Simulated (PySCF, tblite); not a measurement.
# C₅H₁₂GeO₂Si: geometry, infrared bands and NMR shifts

What infrared bands and NMR shifts should C₅H₁₂GeO₂Si (`C[CH2][Ge@@H]1[CH2]OCC(=O)[SiH2]1`) show?

Programs: tblite 0.8.0 and PySCF 2.14.0, with density-fitted response routines of our own. Each step states its level of theory. These are calculated values for one molecule in the gas phase, unless marked as measured. Atoms count from 0, in the outputs and in this text.

### Step 1. The starting structure

21 atoms, charge 0, multiplicity 1; geometry from: force field or distance geometry start.

Bonds of the start (Å): C0–C1 1.53, C1–Ge2 1.96, Ge2–C3 1.94, C3–O4 1.43, O4–C5 1.41, C5–C6 1.51, C6–O7 1.23, C6–Si8 1.83, Si8–Ge2 2.29, C0–H9 1.12, C0–H10 1.10, C0–H11 1.11, C1–H12 1.11, C1–H13 1.10, Ge2–H14 1.56, C3–H15 1.11, C3–H16 1.10, C5–H17 1.12, C5–H18 1.11, Si8–H19 1.47, Si8–H20 1.48.

### Step 2. Geometry optimisation with GFN2-xTB

Job settings and geometry (Å):

```
{"job": {"kind": "relax", "xc": "GFN2-xTB", "basis": "xTB"}, "charge": 0, "multiplicity": 1}
C     -2.277500    -0.544800     0.811900
C     -2.245900     0.473100    -0.334800
Ge    -0.401600     0.741700    -0.939000
C      0.427900    -0.954800    -1.381300
O      1.032200    -1.525500    -0.213400
C      2.274000    -0.907400     0.065700
C      2.115100     0.209800     1.065800
O      2.830300     0.257900     2.065800
Si     0.896100     1.548900     0.769300
H     -3.340000    -0.677000     1.152800
H     -1.684700    -0.185500     1.670600
H     -1.898400    -1.526600     0.473900
H     -2.659100     1.440600     0.031300
H     -2.849700     0.098700    -1.176600
H     -0.392300     1.703500    -2.164600
H     -0.372100    -1.648600    -1.708000
H      1.141400    -0.843700    -2.216900
H      2.944300    -1.687800     0.502200
H      2.809500    -0.515400    -0.824700
H      1.582200     2.792900     0.380600
H      0.059600     1.767000     1.969000
```

The run is started by

```
$ OMP_NUM_THREADS=1 python probes_run.py task.json out
```

This one command runs all jobs of the session in turn.

The program printed:

```text
step      E/eV     max force
  0    -776.91231    2.775
  1    -777.06992    2.746
  2    -777.14832    0.841
  3    -777.17619    0.503
  4    -777.20815    0.332
  5    -777.22087    0.291
  6    -777.23825    0.289
  7    -777.25019    0.247
  8    -777.25947    0.168
  9    -777.26442    0.157
 10    -777.26825    0.135
 11    -777.27206    0.174
 12    -777.27587    0.161
 13    -777.27858    0.095
 14    -777.27994    0.076
 15    -777.28069    0.060
 16    -777.28145    0.075
 17    -777.28238    0.067
 18    -777.28339    0.071
 19    -777.28434    0.070
 20    -777.28516    0.076
 21    -777.28593    0.063
 22    -777.28665    0.060
 23    -777.28725    0.049
 24    -777.28774    0.066
 25    -777.28816    0.064
 26    -777.28861    0.058
 27    -777.28918    0.064
 28    -777.28992    0.063
 29    -777.29081    0.093
 30    -777.29180    0.084
 31    -777.29280    0.113
 32    -777.29376    0.113
 33    -777.29466    0.079
 34    -777.29549    0.071
 35    -777.29632    0.088
 36    -777.29732    0.136
 37    -777.29852    0.150
 38    -777.29972    0.114
 39    -777.30064    0.058
 40    -777.30126    0.063
 41    -777.30183    0.094
 42    -777.30255    0.111
 43    -777.30337    0.098
 44    -777.30413    0.067
 45    -777.30477    0.060
 46    -777.30536    0.069
 47    -777.30599    0.092
 48    -777.30656    0.080
 49    -777.30698    0.043
 50    -777.30729    0.038
 51    -777.30758    0.056
 52    -777.30788    0.078
 53    -777.30816    0.073
 54    -777.30841    0.037
 55    -777.30866    0.045
 56    -777.30891    0.059
 57    -777.30944    0.077
 58    -777.31011    0.080
 59    -777.31091    0.065
 60    -777.31165    0.068
 61    -777.31236    0.076
 62    -777.31312    0.094
 63    -777.31400    0.090
 64    -777.31464    0.156
 65    -777.31547    0.092
 66    -777.31612    0.072
 67    -777.31706    0.064
 68    -777.31775    0.069
 69    -777.31874    0.063
 70    -777.31934    0.053
 71    -777.31978    0.091
 72    -777.32024    0.063
 73    -777.32082    0.079
 74    -777.32252    0.105
 75    -777.32350    0.072
 76    -777.32478    0.090
 77    -777.32557    0.089
 78    -777.32635    0.078
 79    -777.32772    0.197
 80    -777.32947    0.199
 81    -777.33152    0.213
 82    -777.33363    0.117
 83    -777.33462    0.366
 84    -777.33740    0.097
 85    -777.33971    0.104
 86    -777.34347    0.284
 87    -777.34569    0.202
 88    -777.34752    0.083
 89    -777.35025    0.345
 90    -777.35214    0.126
 91    -777.35420    0.108
 92    -777.35609    0.086
 93    -777.35804    0.103
 94    -777.35959    0.135
 95    -777.36146    0.139
 96    -777.36313    0.102
 97    -777.36417    0.131
 98    -777.36500    0.068
 99    -777.36563    0.061
100    -777.36628    0.056
101    -777.36682    0.068
102    -777.36729    0.050
103    -777.36779    0.066
104    -777.36838    0.057
105    -777.36894    0.089
106    -777.36940    0.094
107    -777.36998    0.096
108    -777.37058    0.067
109    -777.37109    0.059
110    -777.37142    0.044
111    -777.37172    0.043
112    -777.37217    0.058
113    -777.37289    0.059
114    -777.37391    0.078
115    -777.37486    0.150
116    -777.37600    0.102
117    -777.37686    0.064
118    -777.37786    0.059
119    -777.37831    0.067
120    -777.37892    0.064
121    -777.37939    0.054
122    -777.37995    0.047
123    -777.38053    0.059
124    -777.38116    0.071
125    -777.38188    0.066
126    -777.38256    0.041
127    -777.38312    0.040
128    -777.38355    0.047
129    -777.38402    0.049
130    -777.38465    0.057
131    -777.38549    0.069
132    -777.38643    0.062
133    -777.38731    0.110
134    -777.38801    0.054
135    -777.38875    0.080
136    -777.38943    0.074
137    -777.39000    0.089
138    -777.39036    0.067
139    -777.39066    0.077
140    -777.39089    0.047
141    -777.39116    0.056
142    -777.39153    0.058
143    -777.39200    0.047
144    -777.39247    0.073
145    -777.39289    0.047
146    -777.39334    0.080
147    -777.39388    0.061
148    -777.39454    0.055
149    -777.39516    0.055
150    -777.39581    0.049
151    -777.39642    0.051
152    -777.39710    0.061
153    -777.39772    0.061
154    -777.39819    0.044
155    -777.39851    0.036
156    -777.39877    0.038
157    -777.39904    0.036
158    -777.39932    0.058
159    -777.39959    0.071
160    -777.39980    0.067
161    -777.39997    0.049
162    -777.40012    0.029
163    -777.40027    0.023
164    -777.40038    0.021
165    -777.40046    0.019
166    -777.40051    0.026
167    -777.40056    0.026
168    -777.40061    0.026
169    -777.40068    0.018
170    -777.40075    0.022
171    -777.40082    0.027
172    -777.40089    0.034
173    -777.40095    0.030
174    -777.40101    0.019
175    -777.40106    0.017
176    -777.40111    0.018
177    -777.40116    0.029
178    -777.40125    0.033
179    -777.40136    0.028
180    -777.40147    0.022
181    -777.40156    0.018
182    -777.40163    0.017
183    -777.40170    0.023
184    -777.40178    0.024
185    -777.40186    0.022
186    -777.40193    0.030
187    -777.40201    0.035
188    -777.40210    0.031
189    -777.40222    0.029
190    -777.40233    0.030
191    -777.40246    0.032
192    -777.40258    0.026
193    -777.40269    0.030
194    -777.40280    0.037
195    -777.40289    0.039
196    -777.40297    0.033
197    -777.40303    0.021
198    -777.40307    0.015
199    -777.40312    0.013
200    -777.40315    0.012
201    -777.40317    0.016
202    -777.40320    0.015
203    -777.40323    0.013
204    -777.40327    0.016
205    -777.40333    0.018
206    -777.40339    0.018
207    -777.40347    0.022
208    -777.40359    0.030
209    -777.40376    0.040
210    -777.40400    0.040
211    -777.40425    0.036
212    -777.40448    0.035
213    -777.40464    0.039
214    -777.40482    0.032
215    -777.40496    0.027
216    -777.40508    0.024
217    -777.40513    0.018
218    -777.40518    0.013
219    -777.40523    0.010
220    -777.40526    0.010
```

The steps of the relaxation: (not every step is listed)

| step | energy from step 0 (eV) | largest force (eV/Å) |
| --- | --- | --- |
| 0 | 0.0000 | 2.7745 |
| 1 | -0.1576 | 2.7463 |
| 2 | -0.2360 | 0.8413 |
| 3 | -0.2639 | 0.5029 |
| 4 | -0.2958 | 0.3324 |
| 5 | -0.3086 | 0.2906 |
| 6 | -0.3259 | 0.2894 |
| 7 | -0.3379 | 0.2467 |
| 8 | -0.3472 | 0.1680 |
| 28 | -0.3776 | 0.0626 |
| 48 | -0.3942 | 0.0804 |
| 68 | -0.4054 | 0.0694 |
| 88 | -0.4352 | 0.0828 |
| 108 | -0.4583 | 0.0667 |
| 128 | -0.4712 | 0.0470 |
| 148 | -0.4822 | 0.0551 |
| 168 | -0.4883 | 0.0258 |
| 188 | -0.4898 | 0.0314 |
| 208 | -0.4913 | 0.0305 |
| 215 | -0.4926 | 0.0269 |
| 216 | -0.4928 | 0.0239 |
| 217 | -0.4928 | 0.0176 |
| 218 | -0.4929 | 0.0127 |
| 219 | -0.4929 | 0.0101 |
| 220 | -0.4929 | 0.0095 |

Distances of close pairs at the start and the end, largest changes first:

| bond | before (Å) | after (Å) | change (Å) |
| --- | --- | --- | --- |
| C6–Si8 | 1.835 | 1.919 | +0.084 |
| Ge2–C3 | 1.940 | 2.015 | +0.076 |
| Ge2–Si8 | 2.292 | 2.361 | +0.069 |
| C1–Ge2 | 1.959 | 2.002 | +0.042 |
| C0–H9 | 1.124 | 1.089 | -0.035 |
| Ge2–H14 | 1.558 | 1.531 | -0.027 |
| C1–H12 | 1.114 | 1.090 | -0.024 |
| C6–O7 | 1.230 | 1.208 | -0.022 |

The final coordinates are the input of the step that follows.

### Step 3. Harmonic vibrations with GFN2-xTB

Job settings and geometry (Å):

```
{"job": {"kind": "ir", "xc": "GFN2-xTB", "basis": "xTB"}, "charge": 0, "multiplicity": 1}
C     -2.667106    -0.335534     0.709942
C     -2.371386     0.506127    -0.522928
Ge    -0.404421     0.773416    -0.780363
C      0.453327    -1.011620    -1.152637
O      1.176564    -1.401332     0.017582
C      2.483953    -0.902262     0.086003
C      2.553333     0.555432     0.498940
O      3.557627     1.214051     0.366325
Si     0.889727     1.274069     1.130317
H     -3.734800    -0.528310     0.804562
H     -2.331658     0.176300     1.610856
H     -2.152090    -1.293032     0.653084
H     -2.863915     1.474958    -0.439186
H     -2.773662     0.019678    -1.412842
H     -0.232857     1.648492    -2.024259
H     -0.287668    -1.798534    -1.306654
H      1.118014    -1.014332    -2.022768
H      2.988243    -1.484917     0.866466
H      3.026751    -1.057246    -0.858593
H      1.098425     2.680888     1.464375
H      0.464680     0.520652     2.311307
```

The program printed:

```text
mode    cm-1     km/mol
  1      27.1      0.58
  2      49.7      2.12
  3      65.9      3.65
  4     100.0      1.38
  5     116.6      0.41
  6     136.7      9.85
  7     228.1      0.79
  8     245.4      5.11
  9     257.9     10.43
 10     316.8     39.31
 11     338.6      4.26
 12     385.8      4.59
 13     410.3     11.80
 14     433.3      7.07
 15     505.2     18.52
 16     516.8     50.69
 17     533.3     83.34
 18     546.2      3.73
 19     564.8    225.08
 20     611.8     25.53
 21     636.5    141.78
 22     657.6      5.05
 23     707.1    106.10
 24     751.6    119.51
 25     755.1    124.91
 26     866.3     11.30
 27     952.4      9.52
 28     958.6     26.66
 29    1002.2      6.18
 30    1046.6     25.50
 31    1068.5      4.49
 32    1102.0     59.30
 33    1167.2     13.71
 34    1226.3      5.08
 35    1239.5     11.24
 36    1241.6     11.69
 37    1247.3     15.92
 38    1284.6      7.88
 39    1409.6     13.46
 40    1414.8      3.24
 41    1445.9      2.24
 42    1463.2      0.14
 43    1498.3      4.18
 44    1502.6      4.51
 45    1732.8    286.26
 46    1792.5    537.56
 47    2245.2    217.60
 48    2274.1    303.75
 49    2866.1     38.72
 50    2897.1     41.27
 51    2927.8      8.38
 52    2949.9     17.25
 53    2956.8     43.05
 54    2974.7     26.57
 55    3009.2     60.05
 56    3012.7     45.28
 57    3020.6     19.31
```

Which atoms move in the most intense modes:

| cm⁻¹ | km/mol | atoms |
| --- | --- | --- |
| 565 | 225.1 | C3 25 %, H19 22 %, H14 15 % |
| 636 | 141.8 | H14 48 %, C3 11 % |
| 752 | 119.5 | H20 28 %, H19 23 %, C3 12 %, H16 12 % |
| 755 | 124.9 | H20 21 %, H19 20 %, H16 12 %, C3 12 % |
| 1733 | 286.3 | C6 60 %, O7 40 % |
| 1792 | 537.6 | H14 98 % |
| 2245 | 217.6 | H20 96 % |
| 2274 | 303.8 | H19 96 % |

### Step 4. NMR shieldings: PBE0/pcSseg-1

Same as in step 3 but for these lines:

```diff
@@ -1,2 +1,2 @@
-{"job": {"kind": "ir", "xc": "GFN2-xTB", "basis": "xTB"}, "charge": 0, "multiplicity": 1}
+{"job": {"kind": "nmr", "xc": "PBE0", "basis": "pcSseg-1"}, "charge": 0, "multiplicity": 1}
 C     -2.667106    -0.335534     0.709942
```

Method: GIAO PBE0/pcSseg-1 NMR shielding, non-relativistic, gas phase.

The program printed:

```text
coarse grid: 79752 points
cycle   1  E = -2713.4131821606  dE =  3.784e-01  |g| = 1.237e+00  |ddm| = 4.231e+00
cycle   2  E = -2712.8705570716  dE =  5.426e-01  |g| = 2.040e+00  |ddm| = 2.589e+00
cycle   3  E = -2713.5872570449  dE = -7.167e-01  |g| = 4.280e-01  |ddm| = 2.098e+00
cycle   4  E = -2713.6182706213  dE = -3.101e-02  |g| = 1.212e-01  |ddm| = 3.824e-01
cycle   5  E = -2713.6204081162  dE = -2.137e-03  |g| = 3.976e-02  |ddm| = 1.278e-01
cycle   6  E = -2713.6206778358  dE = -2.697e-04  |g| = 1.086e-02  |ddm| = 4.292e-02
cycle   7  E = -2713.6206968726  dE = -1.904e-05  |g| = 2.356e-03  |ddm| = 1.087e-02
cycle   8  E = -2713.6206981203  dE = -1.248e-06  |g| = 6.977e-04  |ddm| = 3.118e-03
final grid: 167888 points
cycle   9  E = -2713.6207258281  dE =  1.020e-07  |g| = 1.270e-03  |ddm| = 3.301e-03
cycle  10  E = -2713.6207248181  dE =  1.010e-06  |g| = 2.634e-03  |ddm| = 2.823e-03
cycle  11  E = -2713.6207261540  dE = -1.336e-06  |g| = 1.887e-04  |ddm| = 1.937e-03
cycle  12  E = -2713.6207261626  dE = -8.582e-09  |g| = 2.171e-05  |ddm| = 1.850e-04
cycle  13  E = -2713.6207261627  dE = -9.049e-11  |g| = 6.306e-06  |ddm| = 2.772e-05
converged SCF energy = -2713.6207261627

GIAO shielding tensors (ppm)
atom      isotropic    diamagn.    paramagn.     s11        s22        s33       span
  0 C      174.019     248.077     -74.058    164.801    171.210    186.045     21.244
  1 C      174.589     252.044     -77.456    169.662    174.038    180.066     10.404
  2 Ge    1466.822    2759.479   -1292.657   1390.455   1489.640   1520.373    129.917
  3 C      118.428     249.690    -131.262     79.776     96.000    179.507     99.732
  4 O      299.199     399.353    -100.153    274.781    307.049    315.768     40.987
  5 C       96.060     245.124    -149.064     75.331     91.381    121.469     46.139
  6 C      -67.636     257.647    -325.283   -176.420   -108.870     82.382    258.802
  7 O     -527.498     393.595    -921.093  -1458.511   -482.814    358.830   1817.341
  8 Si     442.451     880.888    -438.437    399.779    451.491    476.084     76.305
  9 H       30.096      27.703       2.393     24.690     27.061     38.537     13.847
 10 H       30.433      31.040      -0.606     25.359     29.805     36.136     10.778
 11 H       30.223      31.952      -1.729     25.005     30.205     35.460     10.455
 12 H       30.580      30.819      -0.239     25.173     28.497     38.071     12.898
 13 H       30.565      31.405      -0.840     25.506     28.493     37.697     12.191
 14 H       26.979      31.013      -4.034     20.253     21.931     38.753     18.500
 15 H       27.223      31.675      -4.451     22.878     27.359     31.432      8.554
 16 H       28.307      31.759      -3.452     22.905     28.331     33.684     10.779
 17 H       27.350      27.234       0.116     23.314     25.366     33.370     10.056
 18 H       28.073      28.786      -0.713     24.026     27.022     33.171      9.145
 19 H       28.061      29.220      -1.159     24.338     25.331     34.513     10.175
 20 H       26.883      29.047      -2.164     24.156     25.446     31.048      6.893
```

Wall time 87 s (1 thread of Arm Neoverse V1, shared host); peak memory 1.2 GiB.

Shifts follow as δ = σ(reference) − σ, with reference shieldings (ppm) from runs at the same level and on the same kind of geometry: ¹H TMS 31.72, ¹³C TMS 186.9, ²⁹Si TMS 349.2, ¹⁷O H2O 336.1, ⁷³Ge GeMe4 1331. The references are single molecules in the gas phase, so shifts against H2O, NH3, PH3, H3PO4 or CFCl3 are not on the usual liquid scales and can be off by tens of ppm. Atoms listed in one row are averaged.

| atoms | environment | σ (ppm) | δ (ppm) |
| --- | --- | --- | --- |
| C6 | carbonyl carbon | -67.6 | 254.6 |
| C5 | sp3 CH2 bonded to O, α to a carbonyl | 96.1 | 90.9 |
| C3 | sp3 CH2 bonded to Ge and O | 118.4 | 68.5 |
| C0 | methyl carbon | 174.0 | 12.9 |
| C1 | sp3 CH2 bonded to Ge | 174.6 | 12.3 |
| H20 | hydrogen on a silicon bonded to C, Ge, in a 6-membered ring | 26.88 | 4.83 |
| H14 | hydrogen on a germanium bonded to 2 C, Si, in a 6-membered ring | 26.98 | 4.74 |
| H15 | hydrogen on an sp3 CH2 bonded to Ge and O | 27.22 | 4.49 |
| H17 | hydrogen on an sp3 CH2 bonded to O, α to a carbonyl | 27.35 | 4.37 |
| H19 | hydrogen on a silicon bonded to C, Ge, in a 6-membered ring | 28.06 | 3.66 |
| H18 | hydrogen on an sp3 CH2 bonded to O, α to a carbonyl | 28.07 | 3.64 |
| H16 | hydrogen on an sp3 CH2 bonded to Ge and O | 28.31 | 3.41 |
| H9, H10, H11 | hydrogen on a methyl carbon | 30.25 | 1.47 |
| H13 | hydrogen on an sp3 CH2 bonded to Ge | 30.57 | 1.15 |
| H12 | hydrogen on an sp3 CH2 bonded to Ge | 30.58 | 1.14 |
| Ge2 | germanium bonded to 2 C, Si, H, in a 6-membered ring | 1467 | -136 |
| O7 | carbonyl oxygen | -527.5 | 863.6 |
| O4 | ether oxygen | 299.2 | 36.9 |
| Si8 | silicon bonded to C, Ge, 2 H, in a 6-membered ring | 442.5 | -93.3 |

The run also stored atomic charges by several schemes (e):

| atoms | Mulliken | IAO | Hirshfeld | ESP fit |
| --- | --- | --- | --- | --- |
| C0 | -0.27 | -0.41 | -0.12 | -0.22 |
| C1 | -0.51 | -0.47 | -0.14 | 0.02 |
| Ge2 | 0.09 | 0.47 | 0.27 | 0.11 |
| C3 | -0.16 | -0.29 | -0.08 | -0.06 |
| O4 | -0.52 | -0.39 | -0.14 | -0.37 |
| C5 | 0.10 | -0.11 | -0.01 | -0.14 |
| C6 | -0.06 | 0.14 | 0.07 | 0.45 |
| O7 | -0.34 | -0.38 | -0.22 | -0.47 |
| Si8 | 0.54 | 0.39 | 0.22 | 0.24 |

Mayer bond orders: C0–C1 1.03, C1–Ge2 0.95, Ge2–C3 0.91, C3–O4 0.87, O4–C5 0.94, C5–C6 0.91, C6–O7 1.94, C6–Si8 0.82, Si8–Ge2 0.87.

Ring of atoms Ge2, C3, O4, C5, C6, Si8: NICS(0) -0.1, NICS(1) -2.7, NICS(1)zz 2.9 ppm (means of both faces).

The two faces differ (NICS(1)zz 0.1 and 5.7 ppm).

Orbitals, density, ELF and potential are computed afterwards from the orbital file.

Frontier orbitals at PBE0/pcSseg-1, with the share of their density that lies nearest to each atom:

| orbital | energy (eV) | lies on |
| --- | --- | --- |
| HOMO | -6.54 | O7 36 %; O4 14 %; C6 12 % |
| LUMO | -1.37 | C6 40 %; O7 27 %; Si8 6 % |

ELF in a plane through or near 6 of the atoms.

Ten even steps from ' ' (0.00) to '@' (1.00):
```
                                                        
                                                        
                                                        
                                                        
                      ..----..                          
                    ::##@@@@@@--                        
                  ..--@@@@@@@@++  ::%%@@**              
              ......::##@@@@%%..  @@@@@@@@..            
              ....    ..==++::  ..%%@@@@##++##**..      
            ::==--..              ==**::==@@@@@@##      
          **@@@@%%==++%%%%--    ++@@@@%%**@@@@@@**      
          ::**%%**==##--%%--    --@@@@%%--==**++        
            ..::..--%%%%++        ::##==                
                  ..++==  ..**##                        
                          --%%%%                        
                          ..::..                        
                                                        
                                                        
                                                        
                                                        
```
The map spans 12.6 Å across and 11.2 Å up, centred on the molecule. Atoms in the plane (x, y in Å): C0 (2.6, 0.2), O4 (-1.2, -1.0), H9 (3.7, 0.1), H10 (2.3, 1.2), H11 (2.1, -0.6), H20 (-0.5, 2.0).

log10 of the density (e/Å³) in the same plane.

Ten even steps from '0' (-4.0) to '9' (1.0):
```
0000000000000000000000000000
0000000000000000000000000000
0000000000111110000000000000
0000000012233322100000000000
0000000123344443211100000000
0000012234556654323321000000
0000123445568765445543210000
0001234455667765567764432000
0001334555556654568876543100
0001345666555544568888764200
0002357887787644578887754200
0002356777998654567765543100
0001345666887654445543321000
0001233445665555333322100000
0000012223444554321100000000
0000000111223333210000000000
0000000000011111000000000000
0000000000000000000000000000
0000000000000000000000000000
0000000000000000000000000000
```
The map spans 12.6 Å across and 11.2 Å up, centred on the molecule. Atoms in the plane (x, y in Å): C0 (2.6, 0.2), O4 (-1.2, -1.0), H9 (3.7, 0.1), H10 (2.3, 1.2), H11 (2.1, -0.6), H20 (-0.5, 2.0).

On the surface of density 0.002 e/bohr³ the electrostatic potential runs from -1.55 V near O7 to 0.99 V near H20.

### Step 5. What came out

| quantity | value |
| --- | --- |
| strongest single infrared mode (GFN2-xTB) | 1792 cm⁻¹, 538 km/mol |
| zero-point energy (GFN2-xTB) | 96.8 kcal/mol |
| ¹³C shifts against TMS (PBE0/pcSseg-1) | 254.6, 90.9, 68.5, 12.9, 12.3 ppm |
| ¹H shifts against TMS (PBE0/pcSseg-1, means over atoms taken as alike) | 4.83, 4.74, 4.49, 4.37, 3.66, 3.64, 3.41, 1.47, 1.15, 1.14 ppm |
| ⁷³Ge shifts against GeMe4 (PBE0/pcSseg-1) | -136 ppm |
| ¹⁷O shifts against H2O (PBE0/pcSseg-1) | 863.6, 36.9 ppm |
| ²⁹Si shifts against TMS (PBE0/pcSseg-1) | -93.3 ppm |
| surface potential, least and greatest | -1.55 V and 0.99 V |

**Reading.** Relaxing lowered the energy by 0.493 eV in 220 steps; the close pair that moved most is C6–Si8, from 1.835 to 1.919 Å. All 57 modes are real, so the xTB geometry is a minimum. The strongest single mode, at 1792 cm⁻¹, moves mainly H14. Unscaled tight-binding wavenumbers are off by several per cent, some by more. Its intensities can rank the bands wrongly. At PBE0/pcSseg-1: The widest tensor belongs to O7: span 1817 ppm, with a paramagnetic part of -921 ppm. By nearest atom (PBE0/pcSseg-1), the HOMO sits on O7 36 %; O4 14 % and the LUMO on C6 40 %; O7 27 %. Spin-orbit coupling is left out, which matters for shieldings and couplings at and beside the heavy atoms.
